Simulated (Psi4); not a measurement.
# AlBrCl (SMILES [Cl][Al][Br]): UCAM-B3LYP/aug-pcseg-0 (sweep point 1)

What is the energy change on altering one bond length of AlBrCl at UCAM-B3LYP/aug-pcseg-0 (sweep point 1)? 

The results are computed with Psi4 1.11.

## Step 1: The molecule

AlBrCl has 3 atoms, charge 0, and is taken as a doublet. SMILES: `[Cl][Al][Br]`. The coordinates come from a PBE0-D4/def2-TZVP relaxation.

Bond lengths: Cl1–Al2 2.102 Å, Al2–Br3 2.266 Å. Angles: Cl1–Al2–Br3 118.9°.

## Step 2: A single-point energy at UCAM-B3LYP/aug-pcseg-0 (sweep point 1)

job.py reads:

```python
import psi4

psi4.set_memory('1600 MB')
psi4.set_num_threads(1)
psi4.set_output_file('psi4.out', False)

m = psi4.geometry("""
0 2
Cl     0.439900     1.761100     0.423900
Al    -0.648100     0.131300    -0.337700
Br     0.197100    -1.957200    -0.099400
symmetry c1
""")

options = {'basis': 'aug-pcseg-0', 'reference': 'uks', 'puream': True, 'scf_type': 'pk', 'dft_radial_points': 99, 'dft_spherical_points': 590, 'maxiter': 150}
psi4.set_options(options)

E = psi4.energy("CAM-B3LYP")
print('E =', round(E, 9))
```

On the command line:

```sh
$ python job.py
```

psi4.out:

```text
Psi4 1.11 release

   => Loading Basis Set <=

    Name: AUG-PCSEG-0
    Role: ORBITAL
    Keyword: BASIS

         ---------------------------------------------------------
                                   SCF
                              UKS Reference
                        1 Threads,   1525 MiB Core
         ---------------------------------------------------------

  ==> Geometry <==

    Molecular point group: c1
    Full point group: Cs

    Geometry (in Angstrom), charge = 0, multiplicity = 2:

[... 143 lines left out ...]
                        Total Energy        Delta E     RMS |[F,P]|
[... 4 lines left out ...]
   @UKS iter   3: -3273.11069733891054   -1.25253e-01   8.67047e-04 ADIIS/DIIS
[... 3 lines left out ...]
   @UKS iter   7: -3273.11278625489695   -2.38196e-06   4.00032e-06 DIIS
[... 11 lines left out ...]
   @S^2 Expected:                7.500000000E-01
[... 40 lines left out ...]
    Final Occupation by Irrep:
[... 12 lines left out ...]
    Two-Electron Energy =                1628.0625884941471213
[... 3 lines left out ...]
    Total Energy =                      -3273.1127864646928174
[... 1 line left out ...]
  UHF NO Occupations:
  HONO-2 :   31  A 1.9998205
  HONO-1 :   32  A 1.9993280
  HONO-0 :   33  A 1.0000000
  LUNO+0 :   34  A 0.0006720
  LUNO+1 :   35  A 0.0001795
  LUNO+2 :   36  A 0.0001622
  LUNO+3 :   37  A 0.0000048

Computation Completed

Properties will be evaluated at   0.000000,   0.000000,   0.000000 [a0]

Properties computed using the SCF density matrix

 Multipole Moments:

 ------------------------------------------------------------------------------------
     Multipole            Electronic (a.u.)      Nuclear  (a.u.)        Total (a.u.)
 ------------------------------------------------------------------------------------

 L = 1.  Multiply by 2.5417464519 to convert [e a0] to [Debye]
 Dipole X            :         -0.8668439           -0.1342172           -1.0010611
 Dipole Y            :         -8.2110950            8.2814598            0.0703649
 Dipole Z            :         -0.0000000           -0.0000000           -0.0000000
 Magnitude           :                                                    1.0035311

 ------------------------------------------------------------------------------------

	total time  =          5 seconds =       0.08 minutes
```

The script printed:

```text
E = -3273.112786465
```

It took 6 s on 1 thread of Intel Xeon Platinum 8488C (Sapphire Rapids), shared host; peak memory 0.46 GiB.

## Step 3: The distorted shape

run.py reads:

```python
import psi4

psi4.set_memory(1600000000)
psi4.set_num_threads(1)
psi4.set_output_file('output.dat', False)

geom = psi4.geometry("""
0 2
Cl    -0.236262     3.431904     0.233260
Al    -1.324262     1.802104    -0.528340
Br     0.197100    -1.957200    -0.099400
symmetry c1
""")

psi4.set_options({
    'basis': 'aug-pcseg-0',
    'reference': 'uks',
    'puream': True,
    'scf_type': 'pk',
    'dft_radial_points': 99,
    'dft_spherical_points': 590,
    'maxiter': 150,
})

energy_value, wavefunction = psi4.energy('cam-b3lyp', molecule=geom, return_wfn=True)
print('E =', round(energy_value, 9))
```

On the command line:

```sh
$ python run.py
```

output.dat:

```text
Psi4 1.11 release

   => Loading Basis Set <=

    Name: AUG-PCSEG-0
    Role: ORBITAL
    Keyword: BASIS

         ---------------------------------------------------------
                                   SCF
                              UKS Reference
                        1 Threads,   1525 MiB Core
         ---------------------------------------------------------

  ==> Geometry <==

    Molecular point group: c1
    Full point group: Cs

    Geometry (in Angstrom), charge = 0, multiplicity = 2:

[... 146 lines left out ...]
   @UKS iter   1: -3272.70935959111603   -1.60705e+00   1.17317e-02 ADIIS/DIIS
[... 4 lines left out ...]
   @UKS iter   6: -3273.04677089451570   -7.57162e-03   1.39441e-03 ADIIS/DIIS
[... 4 lines left out ...]
   @UKS iter  11: -3273.05473081328228   -5.69709e-07   2.99016e-06 DIIS
[... 4 lines left out ...]
   @UKS iter  16: -3273.05473923776663   -3.06140e-07   3.02670e-07 DIIS
[... 12 lines left out ...]
   @S   Expected:                5.000000000E-01
[... 50 lines left out ...]
    One-Electron Energy =               -4894.3660815198800265
[... 4 lines left out ...]
    Total Energy =                      -3273.0547392377666256
[... 1 line left out ...]
  UHF NO Occupations:
  HONO-2 :   31  A 1.9999493
  HONO-1 :   32  A 1.9971627
  HONO-0 :   33  A 1.0000000
  LUNO+0 :   34  A 0.0028373
  LUNO+1 :   35  A 0.0000507
  LUNO+2 :   36  A 0.0000493
  LUNO+3 :   37  A 0.0000166

Computation Completed

Properties will be evaluated at   0.000000,   0.000000,   0.000000 [a0]

Properties computed using the SCF density matrix

 Multipole Moments:

 ------------------------------------------------------------------------------------
     Multipole            Electronic (a.u.)      Nuclear  (a.u.)        Total (a.u.)
 ------------------------------------------------------------------------------------

 L = 1.  Multiply by 2.5417464519 to convert [e a0] to [Debye]
 Dipole X            :          1.0944402           -1.9662277           -0.8717875
 Dipole Y            :        -12.8981818           12.7672749           -0.1309069
 Dipole Z            :          0.0000000            0.0000000            0.0000000
 Magnitude           :                                                    0.8815612

 ------------------------------------------------------------------------------------

	total time  =          8 seconds =       0.13 minutes
```

Standard output:

```text
E = -3273.054739238
```

Run time: 9.3 s. Hardware: 1 thread of Intel Xeon Platinum 8488C (Sapphire Rapids), shared host; peak memory 0.44 GiB.

## Step 4: Results

Level: UCAM-B3LYP/aug-pcseg-0 (sweep point 1).

```
                                                           quantity           value
                                          first shape: total energy  -3273.11279 Eh
                                         first shape: dipole moment          2.55 D
                    first shape: HOMO energy (highest over α and β)        -8.25 eV
                     first shape: LUMO energy (lowest over α and β)        -3.30 eV
                                                  first shape: ⟨S²⟩           0.752
                                      distorted shape: total energy  -3273.05474 Eh
                                     distorted shape: dipole moment          2.24 D
                distorted shape: HOMO energy (highest over α and β)        -8.73 eV
                 distorted shape: LUMO energy (lowest over α and β)        -5.13 eV
                                              distorted shape: ⟨S²⟩           0.756
energy change with the Al2–Br3 bond stretched from 2.266 to 4.078 Å        1.580 eV
```

With the Al2–Br3 bond stretched from 2.266 to 4.078 Å the energy rises by 1.58 eV (152 kJ/mol). The first shape isn't relaxed at this level, so the change isn't measured from a minimum.
